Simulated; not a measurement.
# ZnH2O (SMILES [OH][ZnH]) at SVWN5/aug-cc-pVDZ

What is the electronic atomisation energy of ZnH2O at SVWN5/aug-cc-pVDZ? 

The results are computed with an electronic-structure code.

25 further runs of the same task are left out: 25 set aside as unsound or not needed. Runs told in other sessions of the task aren't counted.

**1. Starting point**

The species is ZnH2O (4 atoms), meant as a singlet with charge 0. As SMILES, `[OH][ZnH]`. The coordinates come from a PBE0-D4/def2-TZVP relaxation.

Bond lengths: O1–Zn2 1.774 Å, O1–H3 0.958 Å, Zn2–H4 1.514 Å. Angles: O1–Zn2–H4 176.0°, Zn2–O1–H3 117.8°.

**2. A single-point energy at SVWN5/aug-cc-pVDZ**

Contents of molecule.yaml:

```yaml
crystal:
  periodic: [false, false, false]
  atoms:
    - {symbol: O, position_ang: [0.383200, -0.976300, 0.546000]}
    - {symbol: Zn, position_ang: [0.072800, 0.593300, -0.221100]}
    - {symbol: H, position_ang: [-0.305200, -1.640400, 0.498600]}
    - {symbol: H, position_ang: [-0.095300, 1.963200, -0.843900]}
basis:
  gaussian: {orbitals: aug-cc-pVDZ}
total_charge: 0
hamiltonian: {xc: {name: SVWN5}}
accuracy: high
output: {orbitals: {seedname: orbitals}}
```

On the command line:

```bash
dft run molecule.yaml --threads 1 --pin off --max-ram 2610MiB --events-out events.jsonl --progress --plain --runs-dir runs
```

What it wrote:

```text
Warning: RAYON_NUM_THREADS=1 ignored (pool sized by the plan → 1); use --threads N
Functional definition: SVWN5
  name "SVWN5"
  exchange = slater_x
  correlation = vwn5_c
1976 factors; integrals over basis functions are off by at most 4.1e-9 eV
mean field evaluation 1: about -50397.1440 eV, gradient 8.7e1 eV
mean field evaluation 2: about -50259.3594 eV, gradient 2.5e2 eV
mean field evaluation 4: about -50405.8880 eV, gradient 3.9e1 eV
mean field evaluation 8: about -50407.7360 eV, gradient 7.2e-1 eV
mean field evaluation 16: about -50407.7387 eV, gradient 2.0e-5 eV
mean field -50407.73865770 eV, -1852.4502280779 hartree, gradient 2.6e-8 eV, S^2 0.000000; 0 other end points of the search recorded, 0 dependent functions left out
reference -50407.73866255 eV, -1852.4502282562 hartree; 20, 20 occupied and 80, 80 virtual orbitals, 1976 factors
Total energy: -50407.73866255 eV, -1852.4502282562 hartree
```

Wall time 7.2 s (1 thread of Arm Neoverse V2, shared host); peak memory 0.24 GiB.

**3. The H atom**

Contents of input.yaml:

```yaml
basis:
  gaussian:
    orbitals: aug-cc-pVDZ
crystal:
  periodic: [false, false, false]
  atoms:
    - {symbol: H, position_ang: [0.000000, 0.000000, 0.000000]}
magnetization:
  spin_polarized: true
  initial_magnetization: 1
hamiltonian:
  xc: {name: SVWN5}
accuracy: high
```

Run the same way, it converges to -0.47801 Eh (log not shown).

**4. The O atom**

Contents of molecule.yaml:

```yaml
crystal:
  periodic: [false, false, false]
  atoms:
    - {symbol: O, position_ang: [0.000000, 0.000000, 0.000000]}
basis:
  gaussian: {orbitals: aug-cc-pVDZ}
magnetization: {spin_polarized: true, initial_magnetization: 2}
hamiltonian: {xc: {name: SVWN5}}
accuracy: high
```

Run the same way, it converges to -74.50458 Eh (log not shown).

**5. The Zn atom at the same level**

Contents of input.yaml:

```yaml
crystal:
  periodic: [false, false, false]
  atoms:
    - {symbol: Zn, position_ang: [0.000000, 0.000000, 0.000000]}
basis:
  gaussian:
    orbitals: aug-cc-pVDZ
accuracy: high
hamiltonian:
  xc: {name: SVWN5}
total_charge: 0
```

On the command line:

```bash
dft run input.yaml --threads 1 --pin off --max-ram 2610MiB --events-out events.jsonl --progress --plain --runs-dir runs
```

What it wrote:

```text
Warning: RAYON_NUM_THREADS=1 ignored (pool sized by the plan → 1); use --threads N
[... 4 set-up lines as earlier in the session ...]
641 factors; integrals over basis functions are off by at most 3.9e-9 eV
mean field evaluation 1: about -48341.5818 eV, gradient 3.3e1 eV
mean field evaluation 2: about -48338.5543 eV, gradient 7.5e1 eV
mean field evaluation 4: about -48342.3461 eV, gradient 3.9e-1 eV
mean field evaluation 8: about -48342.3462 eV, gradient 4.0e-3 eV
mean field -48342.34619851 eV, -1776.5484551759 hartree, gradient 4.0e-8 eV, S^2 0.000000; 0 other end points of the search recorded, 0 dependent functions left out
reference -48342.34620192 eV, -1776.5484553014 hartree; 15, 15 occupied and 44, 44 virtual orbitals, 641 factors
Total energy: -48342.34620192 eV, -1776.5484553014 hartree
```

Wall time 1.6 s (1 thread of Arm Neoverse V2, shared host); peak memory 0.1 GiB.

**6. Summary of results**

At SVWN5/aug-cc-pVDZ:

| quantity | value |
| --- | --- |
| molecule: total energy | -1852.45023 Eh |
| molecule: HOMO energy | -6.91 eV |
| molecule: LUMO energy | -1.47 eV |
| molecule: HOMO–LUMO gap | 5.43 eV |
| H atom: total energy | -0.47801 Eh |
| H atom: ⟨S²⟩ | 0.750 |
| O atom: total energy | -74.50458 Eh |
| O atom: ⟨S²⟩ | 2.004 |
| Zn atom: total energy | -1776.54846 Eh |
| electronic atomisation energy | 12.005 eV |

In words: Taking the molecule apart into free atoms costs 12.01 eV (1158 kJ/mol), before zero-point energy and without spin-orbit coupling.
